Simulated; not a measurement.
# RaSe (zincblende): from the first guess to the electronic structure, part 2 of 2

Aim: bring RaSe (zincblende) to zero pressure, then compute its bands, density of states and charges. The start comes from a prototype table, not from a measured structure.

DFT LDA, scalar-relativistic, plane waves, PAW.

## Step 9: The same volume on a finer mesh

Contents of input.yaml:

```yaml
crystal:
  lattice:
    - [0.0, 3.6680633871, 3.6680633871]
    - [3.6680633871, 0.0, 3.6680633871]
    - [3.6680633871, 3.6680633871, 0.0]
  atoms:
    - { symbol: Ra, position: [0.0, 0.0, 0.0] }
    - { symbol: Se, position: [0.25, 0.25, 0.25] }
basis:
  ecutwfc: 600
  ecutrho_ratio: 5
kpoints:
  mp_grid: { grid: [6, 6, 6] }
hamiltonian:
  xc: lda
scf:
  occupations: { method: gaussian, width: 0.05 }
output:
  forces: true
  stress: true
  eigenvalues: true
```

Launch:

```console
$ dft run input.yaml --threads 4 --pin off --max-ram 4096MiB --backend cpu --events-out ev --progress --plain --runs-dir out
```

What it wrote (excerpt; [...] marks lines left out):

```text
Warning: RAYON_NUM_THREADS=4 ignored (pool sized by the plan → 4); use --threads N
[...]
Pseudopotentials: kind: paw
Pseudopotential: Ra, paw, valence charge 20, recommended cutoff 540 eV (normal), Ra.paw
Pseudopotential: Se, paw, valence charge 16, recommended cutoff 420 eV (normal), Se.paw
Functional definition: SPW92
[...]
Crystal: 2 atoms, lattice volume = 98.705 Å³
Basis set: ecut = 600 eV, 3287 PW (Γ)
Bands: 22, of which v1, the nominal top of the filled ones, is band 18 counted from 1 (17 counted from 0)
Symmetry: 24 space group operations
Space group: F-43m (ITA 216), of the structure as read, at distance tolerance 4.6e-5 Å
k-points: 16 of 216 (time reversal used)
[...]
SCF iter   1: F=—  HF=-20396.493159 eV  |F-HF|=—  |Δ(HF+E_count)|=         —  Δρ=5.47e-2  dr2=5.88e0  ethr=3.10e-3  ⟨swp⟩=8.8  Hψ=2111  notcnv=0
[...]
SCF iter   7: F=-20394.002197 eV  HF=-20394.002197 eV  |F-HF|=1.20e-9  |Δ(HF+E_count)|=   2.92e-6  Δρ=5.21e-6  dr2=2.63e-8  ethr=2.78e-10  ⟨swp⟩=6.3  Hψ=2229  notcnv=0
[...]
SCF converged after 7 iterations
Free energy (F): -20394.002197 eV
[...]
E sigma→0 (E₀):  -20394.002197 eV
Fermi energy:    5.592582 eV
[...]
--- Forces (eV/Å), atoms counted from 1 ---
  atom   1  Ra     0.00000000    -0.00000000     0.00000000
  atom   2  Se    -0.00000000     0.00000000    -0.00000000
[...]
--- Stress (GPa, compression-positive) ---
       -0.000473      -0.000000      -0.000000
        0.000000      -0.000473       0.000000
       -0.000000       0.000000      -0.000473
  P = ⅓ Tr σ = -0.0005 GPa (-0.005 kbar)
--- Band table (eV; the first three rows and the last of 16) ---
  k-point 0: bands = ["-57.4541", "-57.4541", "-57.4505", "-57.4505", "-57.4505", "-40.6268", "-40.6268", "-40.6268", "-40.6243", "-40.6243", "-23.6233", "-5.8699", "-5.3062", "-5.3062", "-5.3062", "3.9498", "3.9498", "3.9498", "6.4624", "9.6783", "9.6783", "11.1303"]
[...]
```

Run time: 3.5 s. Hardware: 4 threads of Arm Neoverse N1, shared host; peak memory 0.58 GiB.

Result: volume 49.353 Å³/atom, pressure 0.00 GPa, gap on the mesh 1.74 eV.

## Step 10: The way to zero pressure

```csv
step,level,mesh,relaxed,volume (Å³/atom),pressure (GPa)
2,LDA,4×4×4,nothing,64.903,-3.97
3,LDA,4×4×4,nothing,63.186,-3.79
4,LDA,4×4×4,nothing,60.027,-3.35
5,LDA,4×4×4,nothing,57.025,-2.75
6,LDA,4×4×4,nothing,54.174,-1.98
7,LDA,4×4×4,nothing,51.465,-0.99
8,LDA,4×4×4,nothing,49.353,-0.01
9,LDA,6×6×6,nothing,49.353,0.00
```

How the cell compares, before and after:

| cell as typed | before | after | change |
| --- | --- | --- | --- |
| a (Å) | 5.683 | 5.187 | -8.7 % |
| b (Å) | 5.683 | 5.187 | -8.7 % |
| c (Å) | 5.683 | 5.187 | -8.7 % |
| volume (Å³/atom) | 64.903 | 49.353 | -24.0 % |
| shortest distance (Å) | 3.480 | 3.177 | -8.7 % |
| space group | F-43m | F-43m | same |

## Step 11: Bands and density of states at the final cell

Edit input.yaml of step 9 so:

```diff
@@ -13,2 +13,7 @@
   mp_grid: { grid: [6, 6, 6] }
+  band_path:
+    path:
+      - [[0.0, 0.0, 0.0], [-0.5, -0.5, 0.0], [-0.375, -0.375, 0.25]]
+      - [[-0.375, 0.0, 0.375], [0.0, 0.0, 0.0], [0.0, 0.0, 0.5], [-0.5, -0.25, 0.25], [-0.5, -0.5, 0.0]]
+    npoints: 14
 hamiltonian:
@@ -17,2 +22,3 @@
   occupations: { method: gaussian, width: 0.05 }
+  n_extra_bands: 11
 output:
@@ -21 +27,8 @@
   eigenvalues: true
+  populations: true
+  dos: { projected: true, de: 0.02, nscf_kmesh: { grid: [9, 9, 9] } }
+  bader: false
+  write_density: true
+  write_potential: true
+  elf: true
+  volumetric_format: npy
```

Launch:

```console
$ dft run input.yaml --threads 4 --pin off --max-ram 4096MiB --backend cpu --events-out ev --progress --plain --runs-dir out
```

What it wrote:

```text
Warning: RAYON_NUM_THREADS=4 ignored (pool sized by the plan → 4); use --threads N
scf.n_extra_bands = 11 over 18 filled bands (N_el = 36.0): the run solves 29 bands
[... 7 set-up lines as earlier in the session ...]
Crystal: 2 atoms, lattice volume = 98.705 Å³
Basis set: ecut = 600 eV, 3287 PW (Γ)
Bands: 29, of which v1, the nominal top of the filled ones, is band 18 counted from 1 (17 counted from 0)
[... 2 set-up lines as earlier in the session ...]
k-points: 16 of 216 (time reversal used)
[... 10 set-up lines as earlier in the session ...]
SCF iter   1: F=—  HF=-20396.494312 eV  |F-HF|=—  |Δ(HF+E_count)|=         —  Δρ=5.48e-2  dr2=5.90e0  ethr=3.10e-3  ⟨swp⟩=7.6  Hψ=2751  notcnv=0  defer=4
preconditioner: auto → none  [insulator: Δε(μ)=1.062 eV  Ē_g=12.688 eV  σ=0.050 eV  W_gap=1.00  n_scr=14 (ndim 8)  ℏωp=14.0 eV  f_vac=0.065  D(μ)=0.00/eV (n_scr^D=0)  ε∞_Penn≈2.2]
SCF iter   2: F=—  HF=-20394.336137 eV  |F-HF|=—  |Δ(HF+E_count)|=    2.16e0  Δρ=2.49e-2  dr2=8.36e-1  ethr=3.10e-3  ⟨swp⟩=4.8  Hψ=1188  notcnv=0  defer=78
SCF iter   3: F=—  HF=-20394.038812 eV  |F-HF|=—  |Δ(HF+E_count)|=   2.97e-1  Δρ=1.01e-2  dr2=8.16e-2  ethr=2.32e-3  ⟨swp⟩=2.9  Hψ=597  notcnv=0  defer=78
SCF iter   4: F=—  HF=-20394.003918 eV  |F-HF|=—  |Δ(HF+E_count)|=   3.49e-2  Δρ=2.49e-3  dr2=4.95e-3  ethr=2.27e-4  ⟨swp⟩=3.5  Hψ=715  notcnv=0  defer=78
SCF iter   5: F=—  HF=-20394.002118 eV  |F-HF|=—  |Δ(HF+E_count)|=   1.80e-3  Δρ=3.31e-4  dr2=6.51e-5  ethr=1.37e-5  ⟨swp⟩=2.0  Hψ=690  notcnv=0  defer=78
SCF iter   6: F=—  HF=-20394.002195 eV  |F-HF|=—  |Δ(HF+E_count)|=   7.72e-5  Δρ=5.52e-5  dr2=1.96e-6  ethr=1.81e-7  ⟨swp⟩=2.0  Hψ=629  notcnv=0  defer=78
SCF iter   7: F=-20394.002197 eV  HF=-20394.002197 eV  |F-HF|=2.65e-9  |Δ(HF+E_count)|=   2.08e-6  Δρ=5.09e-6  dr2=2.34e-8  ethr=2.78e-10  ⟨swp⟩=18.7  Hψ=4572  notcnv=0
SCF 1 converged in 7 iterations: F = -20394.002197 eV  dr2 = 2.34e-8
  Residual-converged pass: ⟨swp⟩=1.1  Hψ=529  notcnv=0  max |occ|·‖R‖ = 6.8e-9 eV (tolerance 1.0e-8 eV)  dr2=2.34e-8  dr2_onsite=6.68e-8  max |Δocc| = 5.0e-141
NSCF: frozen V_eff on 86 k-points
NSCF: frozen V_eff on 35 k-points
SCF converged after 7 iterations
Free energy (F): -20394.002197 eV
Harris-Foulkes:  -20394.002197 eV  (|F-HF|=2.65e-9)
Internal energy: -20394.002197 eV  (E = F + TS)
E sigma→0 (E₀):  -20394.002197 eV
Fermi energy:    5.592585 eV
--- Per-component energies (eV) ---
  E_band       = -1046.962886
  E_kinetic    = 446.533881
  E_local      = -6476.844065  (includes V_loc(G=0)·N_el)
  E_nonlocal   = -97.363781
  E_hartree    = 2793.913783
  E_xc         = -698.176692
  E_vxc        = -296.996512  (∫ρ·V_xc dr)
  E_paw        = -12909.106498  (= ΣΔE_a)
  E_vpaw       = -210.113490  (= ΣTr[D̂ρ^β])
  E_aug_tail   = 0.000211  (compensation charges beyond the density's cutoff)
  E_ewald      = -3455.490637
  E_core_change = 2.531601  (= ΣΔE_core)
  E_smearing   = -0.000000  (= −TS)
  E_closure    = 0.000000  (closes the sum)
  Σ components = -20394.002197   (vs F -20394.002197, Δ=0.00e0)
--- Forces (eV/Å), atoms counted from 1 ---
  atom   1  Ra     0.00000000    -0.00000000     0.00000000
  atom   2  Se    -0.00000000     0.00000000    -0.00000000
  max |Σ_I F_I| component: 1.57e-16 eV/Å
--- Stress (GPa, compression-positive) ---
       -0.000472       0.000000      -0.000000
       -0.000000      -0.000472       0.000000
       -0.000000       0.000000      -0.000472
  P = ⅓ Tr σ = -0.0005 GPa (-0.005 kbar)
--- Band table (eV; the first three rows and the last of 16) ---
  k-point 0: bands = ["-57.4541", "-57.4541", "-57.4505", "-57.4505", "-57.4505", "-40.6267", "-40.6267", "-40.6267", "-40.6243", "-40.6243", "-23.6233", "-5.8699", "-5.3062", "-5.3062", "-5.3062", "3.9498", "3.9498", "3.9498", "6.4625", "9.6783", "9.6783", "11.1303", "11.1303", "11.1303", "13.8774", "14.2038", "14.2038", "14.2038", "15.1889"]
  k-point 1: bands = ["-57.4541", "-57.4541", "-57.4505", "-57.4505", "-57.4505", "-40.6267", "-40.6267", "-40.6267", "-40.6243", "-40.6243", "-23.6214", "-6.2007", "-5.3194", "-5.3194", "-4.9644", "3.8117", "4.0258", "4.0258", "7.1245", "9.4089", "9.4089", "10.8118", "11.8019", "11.8019", "12.5074", "13.7149", "13.7149", "14.5762", "14.9835"]
  k-point 2: bands = ["-57.4541", "-57.4541", "-57.4505", "-57.4505", "-57.4505", "-40.6267", "-40.6267", "-40.6267", "-40.6243", "-40.6243", "-23.6176", "-6.5591", "-5.3453", "-5.3453", "-4.5936", "3.8083", "4.1688", "4.1688", "8.2015", "9.4064", "9.4064", "10.0460", "11.4571", "11.7491", "11.7491", "13.7435", "13.7435", "15.0754", "15.0754"]
  k-point 15: bands = ["-57.4541", "-57.4541", "-57.4505", "-57.4505", "-57.4505", "-40.6267", "-40.6267", "-40.6267", "-40.6243", "-40.6243", "-23.6131", "-6.7976", "-5.4769", "-5.4366", "-4.1629", "3.6018", "4.3756", "4.7191", "7.7881", "8.8091", "10.5270", "10.7964", "11.9245", "12.0815", "12.4514", "13.1852", "13.6706", "14.1063", "14.4986"]
--- Löwdin populations: 2 sites ---
  site symbol       q [e]
     0     Ra     18.4050
     1     Se     17.3256
  spilling = 0.007484 (of n_electrons = 36.000000)
```

Wall time 19 s (4 threads of Arm Neoverse N1, shared host); peak memory 0.73 GiB.

In short: volume 49.353 Å³/atom, pressure 0.00 GPa, mesh gap 1.74 eV.

From the band file, the three levels under and over the Fermi level at the path's corners (eV, zero at the valence-band top):

```csv
point,filled,empty
Γ,-0.77 -0.77 -0.77,1.74 4.96 4.96
X,-1.39 -0.01 -0.01,3.09 4.14 6.18
U,-1.11 -0.24 -0.15,3.08 4.32 5.14
K,-1.11 -0.24 -0.15,3.08 4.32 5.14
L,-0.81 -0.49 -0.49,3.96 4.41 5.01
W,-0.95 -0.54 0.00,3.06 4.07 5.76
```

Highest filled and lowest empty level along the path:

```csv
distance (1/Å),highest filled (eV),lowest empty (eV)
0.00,-0.77,1.74
0.18,-0.70,2.14
0.37,-0.51,3.05
0.55,-0.25,3.17
0.73,-0.05,3.07
0.88,-0.01,3.09
0.94,-0.02,3.08
1.01,-0.05,3.07
1.07,-0.09,3.07
1.14,-0.14,3.07
1.22,-0.21,3.13
1.42,-0.41,3.55
1.61,-0.51,3.42
1.81,-0.65,2.47
2.00,-0.76,1.79
2.17,-0.76,1.88
2.33,-0.68,2.48
2.49,-0.59,3.22
2.65,-0.51,3.73
2.81,-0.49,3.96
2.94,-0.45,3.86
3.07,-0.32,3.56
3.20,-0.16,3.26
3.33,-0.03,3.09
3.45,0.00,3.06
3.54,0.00,3.07
3.63,0.00,3.07
3.72,0.00,3.08
3.81,-0.01,3.09
```

Counts of states by energy window, in eV from the valence-band top:

```csv
from,to,total,Se 4p,Ra 7s
-7,-6,0.00,0.00,0.00
-6,-5,0.00,0.00,0.00
-5,-4,0.00,0.00,0.00
-4,-3,0.00,0.00,0.00
-3,-2,0.00,0.00,0.00
-2,-1,1.13,0.90,0.18
-1,0,4.87,4.35,0.13
0,1,0.00,0.00,0.00
1,2,0.01,0.00,0.00
2,3,0.15,0.02,0.11
3,4,1.90,0.12,0.44
4,5,2.64,0.08,0.17
```

Below -7 eV the file holds 1.5 more states, down to its end at -9 eV.

The projection uses the shells of the potentials' files: it has no valence p orbitals on Ra, nor d on Ra, so such weight is missing from the shares.

The maps below are laid out on this run's own conventional cell (a, b, c = 7.336, 7.336, 7.336 Å).

Density in a lattice plane of the grid's cell (edges 7.34 and 7.34 Å, at 0.000 of the third edge), which holds Ra.

Ten even steps from ' ' (0.01 e/Å³) to '@' (40.31 e/Å³):
```
::::                                          ..
                                                
                                                
                                                
                                                
                                                
                                                
                                                
                      ::::..                    
                    ..::@@::..                  
                      ..::::                    
                                                
                                                
                                                
                                                
                                                
                                                
                                                
::..                                          ::
@@::..                                      ..::
```
Columns run along the first of these edges and rows up along the second, over one cell in 24 and 20 even steps from the bottom left corner. Atoms in the plane (fractional): Ra at (0.00, 0.00), Ra at (0.50, 0.50).

ELF in the same plane.

Values, 12 rows by 12 columns:
```
0.44 0.69 0.46 0.05 0.08 0.04 0.01 0.04 0.08 0.05 0.46 0.70
0.67 0.46 0.10 0.22 0.32 0.08 0.02 0.08 0.32 0.22 0.09 0.46
0.05 0.05 0.22 0.48 0.22 0.05 0.05 0.05 0.22 0.48 0.22 0.05
0.02 0.08 0.32 0.22 0.10 0.46 0.67 0.46 0.09 0.22 0.32 0.08
0.01 0.04 0.08 0.05 0.46 0.69 0.44 0.70 0.46 0.05 0.08 0.04
0.01 0.01 0.02 0.05 0.67 0.44 0.00 0.44 0.67 0.05 0.02 0.01
0.01 0.04 0.08 0.05 0.46 0.70 0.44 0.69 0.46 0.05 0.08 0.04
0.02 0.08 0.32 0.22 0.09 0.46 0.67 0.46 0.10 0.22 0.32 0.08
0.05 0.05 0.22 0.48 0.22 0.05 0.05 0.05 0.22 0.48 0.22 0.05
0.67 0.46 0.09 0.22 0.32 0.08 0.02 0.08 0.32 0.22 0.10 0.46
0.44 0.70 0.46 0.05 0.08 0.04 0.01 0.04 0.08 0.05 0.46 0.69
0.00 0.44 0.67 0.05 0.02 0.01 0.01 0.01 0.02 0.05 0.67 0.44
```
Columns run along the first of these edges and rows up along the second, over one cell in 12 and 12 even steps from the bottom left corner. Atoms in the plane (fractional): Ra at (0.00, 0.00), Ra at (0.50, 0.50).

Both are smooth fields of the valence electrons: close to the nuclei they are not physical.

Outside the cores ELF peaks at 0.80 in the shell around Se, 0.9 Å from Se.

ELF in the plane through atom 1 (Ra) and two of its nearest Se neighbours, 7.2 Å on a side, that atom in the middle and its first bond to the right.

Ten even steps from ' ' (0.00) to '@' (0.80):
```
%%##==::++@@@@@@%%%%@@@@@@%%**--..                
**##++::**@@@@**::--##@@@@@@##==..                
**%%++::**@@@@**----##@@@@@@##==..                
%%%%==::++@@@@@@%%%%@@@@@@%%**--..                
@@**::..==%%@@@@@@@@@@%%**--..        ..::--====--
++::  ..--**####**++--::......      ..==**##%%%%##
..      ..::::....::--++**##**--....--##%%@@@@@@@@
              ..==##%%%%%%%%%%##--..==%%@@@@@@@@@@
            ..==%%%%##--..--**%%++::++@@@@%%**++%%
            ::**@@%%==      ==%%++::++@@@@**::..++
            ..++%%@@##--..--**%%++::++@@@@%%****%%
              ::++%%%%%%%%%%@@##--..==%%@@@@@@@@@@
                ..--**%%@@@@%%++....--##@@@@@@%%##
::                  ..::--==--..    ::==++==--::::
==..                                  ..  ....==**
**--..                                    ::**%%%%
##==..                                  ..++%%@@**
##==..                                  ..++%%%%**
++::                                      ::##%%%%
```
Atoms in the plane (Å from the middle): Se (-1.1, 3.0), Ra (0.0, 0.0), Se (3.2, 0.0).

## Step 12: Results

What follows sums up all 2 parts. Changes of volume or cell count from the first structure of part 1.

| quantity | value |
| --- | --- |
| space group | F-43m (No. 216) |
| conventional cell | a = 7.336 Å, b = 7.336 Å, c = 7.336 Å, α = 90.00°, β = 90.00°, γ = 90.00° |
| volume | 49.353 Å³/atom |
| pressure | 0.00 GPa |
| gap | 1.74 eV on the path, indirect |
| highest ELF outside the cores | 0.80, about 0.9 Å from Se |

In words: From the first run shown, the volume went from 64.90 to 49.35 Å³/atom (-24.0 %) in 8 runs, where the pressure is zero within 0.01 GPa. It has an indirect gap of 1.74 eV on the path (valence top at W, conduction bottom at Γ); the top 0.3 eV of the valence band is led by Se 4p (96 % of the projected weight), the lowest 1.5 eV of the conduction band by Ra 7s (75 % of the projected weight). It is the Kohn-Sham gap of a semilocal functional; such gaps usually fall short of measured ones. Spin–orbit coupling is left out, though the cell holds Ra; in elements this heavy it can shift levels and gaps by tenths of an eV.
